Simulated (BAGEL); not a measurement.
# CH4AlBO (SMILES [BH]1O[CH2][AlH]1): HF/STO-3G (density fitting with qzvpp-jkfit)

What is the energy change on altering one bond length of CH4AlBO at HF/STO-3G (density fitting with qzvpp-jkfit)? 

The results are computed with BAGEL 1.2.2.

### Step 1. Starting point

The species is CH4AlBO (8 atoms), typed as a singlet with charge 0. SMILES: `[BH]1O[CH2][AlH]1`. The shape is that of a PBE0-D4/def2-TZVP optimisation.

Bond lengths: B1–O2 1.354 Å, O2–C3 1.471 Å, B1–Al4 2.126 Å, C3–Al4 2.001 Å, B1–H5 1.197 Å, C3–H6 1.093 Å, C3–H7 1.093 Å, Al4–H8 1.595 Å. Some angles: B1–O2–C3 113.3°, O2–B1–Al4 87.5°, O2–C3–Al4 89.4°, B1–Al4–C3 69.7°, O2–B1–H5 119.0°, Al4–B1–H5 153.4°, O2–C3–H6 107.9°, O2–C3–H7 107.9°, Al4–C3–H6 120.6°, Al4–C3–H7 120.6°.

### Step 2. The energy at HF/STO-3G (density fitting with qzvpp-jkfit)

The input, input.json:

```json
{ "bagel": [

{
  "title": "molecule",
  "basis": "sto-3g",
  "df_basis": "qzvpp-jkfit",
  "angstrom": true,
  "geometry": [
    { "atom": "B", "xyz": [   -1.072300,    0.609400,   -0.752500 ] },
    { "atom": "O", "xyz": [    0.094100,    1.140200,   -0.316600 ] },
    { "atom": "C", "xyz": [    0.936000,    0.178500,    0.411100 ] },
    { "atom": "Al", "xyz": [   -0.459100,   -1.226800,    0.125200 ] },
    { "atom": "H", "xyz": [   -1.836000,    1.303800,   -1.358300 ] },
    { "atom": "H", "xyz": [    1.122100,    0.583000,    1.409800 ] },
    { "atom": "H", "xyz": [    1.899300,    0.118800,   -0.102800 ] },
    { "atom": "H", "xyz": [   -0.592000,   -2.764000,    0.528500 ] }
  ]
},
{
  "title": "hf",
  "charge": 0
},
{
  "title": "print",
  "file": "orbitals.molden",
  "orbitals": true
}

]}
```

Launch:

```console
$ BAGEL_NUM_THREADS=1 BAGEL input.json > input.out
```

Log:

```text
* using 1 threads per process

  ===============================================================
  ===============================================================

  *** Geometry ***

  { "atom" : "B", "xyz" : [     -2.026353,      1.151599,     -1.422019 ] },
  { "atom" : "O", "xyz" : [      0.177823,      2.154666,     -0.598287 ] },
  { "atom" : "C", "xyz" : [      1.768784,      0.337316,      0.776866 ] },
  { "atom" : "Al", "xyz" : [     -0.867573,     -2.318316,      0.236594 ] },
  { "atom" : "H", "xyz" : [     -3.469537,      2.463825,     -2.566815 ] },
  { "atom" : "H", "xyz" : [      2.120462,      1.101710,      2.664136 ] },
  { "atom" : "H", "xyz" : [      3.589157,      0.224499,     -0.194264 ] },
  { "atom" : "H", "xyz" : [     -1.118718,     -5.223203,      0.998720 ] },

  Number of auxiliary basis functions:      427

  Since a DF basis is specified, we compute 2- and 3-index integrals:
    o Being stored without compression. Storage requirement is 0.003 GB

  Number of basis functions:       28
  Number of electrons      :       36

    * METHOD: MOLECULE                             0.13

  *** RHF ***

  === Nuclear Repulsion ===
   130.5147300212

      * DIIS with orbital gradients will be used.

  === RHF iteration (sto-3g) ===
      0       -376.86830225          0.01592978           0.01
      1       -376.93526467          0.00666926           0.01
      2       -376.94520263          0.00161685           0.01
      3       -376.94639679          0.00021637           0.01
      4       -376.94642491          0.00006178           0.01
      5       -376.94642735          0.00001576           0.01
      6       -376.94642746          0.00000422           0.01
      7       -376.94642747          0.00000144           0.01
      8       -376.94642747          0.00000034           0.01
      9       -376.94642748          0.00000011           0.01
     10       -376.94642748          0.00000004           0.01
     11       -376.94642748          0.00000001           0.01
     12       -376.94642748          0.00000000           0.01
    * SCF iteration converged.

    * Permanent dipole moment:
           (    0.135380,     1.048874,    -0.251964) a.u.

    * METHOD: HF                                   0.25

    * METHOD: PRINT                                0.00

  ===============================================================
```

Wall time 0.5 s (1 thread of Arm Neoverse V1, shared host).

### Step 3. The distorted shape

The input, job.json:

```json
{ "bagel" : [

{
  "title" : "molecule",
  "basis" : "sto-3g",
  "df_basis" : "qzvpp-jkfit",
  "angstrom" : true,
  "geometry" : [
    { "atom" : "B", "xyz" : [      -0.912820,       2.454042,      -1.236461 ] },
    { "atom" : "O", "xyz" : [       0.253580,       2.984842,      -0.800561 ] },
    { "atom" : "C", "xyz" : [       1.095480,       2.023142,      -0.072861 ] },
    { "atom" : "Al", "xyz" : [      -0.299620,       0.617842,      -0.358761 ] },
    { "atom" : "H", "xyz" : [      -1.676520,       3.148442,      -1.842261 ] },
    { "atom" : "H", "xyz" : [       1.281580,       2.427642,       0.925839 ] },
    { "atom" : "H", "xyz" : [       2.058780,       1.963442,      -0.586761 ] },
    { "atom" : "H", "xyz" : [      -0.592000,      -2.764000,       0.528500 ] }
  ]
},

{ "title" : "hf" },

{ "title" : "print", "file" : "orbitals.molden", "orbitals" : true }

]}
```

Launch:

```console
$ BAGEL_NUM_THREADS=1 BAGEL job.json > job.out
```

Log:

```text
* using 1 threads per process

  ===============================================================
  ===============================================================

  *** Geometry ***

  { "atom" : "B", "xyz" : [     -1.724980,      4.637467,     -2.336573 ] },
  { "atom" : "O", "xyz" : [      0.479197,      5.640534,     -1.512841 ] },
  { "atom" : "C", "xyz" : [      2.070157,      3.823184,     -0.137687 ] },
  { "atom" : "Al", "xyz" : [     -0.566200,      1.167552,     -0.677960 ] },
  { "atom" : "H", "xyz" : [     -3.168164,      5.949693,     -3.481369 ] },
  { "atom" : "H", "xyz" : [      2.421835,      4.587579,      1.749582 ] },
  { "atom" : "H", "xyz" : [      3.890530,      3.710368,     -1.108818 ] },
  { "atom" : "H", "xyz" : [     -1.118718,     -5.223203,      0.998720 ] },

  Number of auxiliary basis functions:      427

  Since a DF basis is specified, we compute 2- and 3-index integrals:
    o Being stored without compression. Storage requirement is 0.003 GB

  Number of basis functions:       28
  Number of electrons      :       36

    * METHOD: MOLECULE                             0.13

  *** RHF ***

  === Nuclear Repulsion ===
   127.1297989820

      * DIIS with orbital gradients will be used.

  === RHF iteration (sto-3g) ===
      0       -376.43904003          0.01711396           0.01
      1       -376.23352046          0.01567702           0.01
      2       -376.52585527          0.00905302           0.01
      3       -376.60373498          0.00643418           0.01
      4       -376.61136810          0.00557184           0.01
      5       -376.62014289          0.00417032           0.01
      6       -376.62221925          0.00369282           0.01
      7       -376.62863085          0.00085526           0.01
      8       -376.62899934          0.00039829           0.01
      9       -376.62907492          0.00005684           0.01
     10       -376.62907641          0.00001486           0.01
     11       -376.62907652          0.00000541           0.01
     12       -376.62907653          0.00000187           0.01
     13       -376.62907654          0.00000071           0.01
     14       -376.62907654          0.00000027           0.01
     15       -376.62907654          0.00000016           0.01
     16       -376.62907654          0.00000005           0.01
     17       -376.62907654          0.00000002           0.01
     18       -376.62907654          0.00000000           0.01
    * SCF iteration converged.

    * Permanent dipole moment:
           (   -0.062430,    -0.653114,     0.168314) a.u.

    * METHOD: HF                                   0.34

    * METHOD: PRINT                                0.00

  ===============================================================
```

Wall time 0.6 s (1 thread of Arm Neoverse V1, shared host).

### Step 4. What came out

Level: HF/STO-3G (density fitting with qzvpp-jkfit).

| quantity | value |
| --- | --- |
| first shape: total energy | -376.94643 Eh |
| first shape: dipole moment | 2.76 D |
| first shape: HOMO energy | -6.34 eV |
| first shape: LUMO energy | 7.44 eV |
| first shape: HOMO–LUMO gap | 13.78 eV |
| distorted shape: total energy | -376.62908 Eh |
| distorted shape: dipole moment | 1.72 D |
| distorted shape: HOMO energy | -2.51 eV |
| distorted shape: LUMO energy | 2.53 eV |
| distorted shape: HOMO–LUMO gap | 5.04 eV |
| energy change with the Al4–H8 bond stretched from 1.595 to 3.509 Å | 8.636 eV |

One bond (distorted shape) is far stretched, which a spin-restricted single reference describes badly; a broken-symmetry solution may lie lower. With the Al4–H8 bond stretched from 1.595 to 3.509 Å the energy rises by 8.64 eV (199 kcal/mol). The first shape isn't relaxed at this level, so the change isn't measured from a minimum. A restricted reference can't describe the breaking bond well at this length.
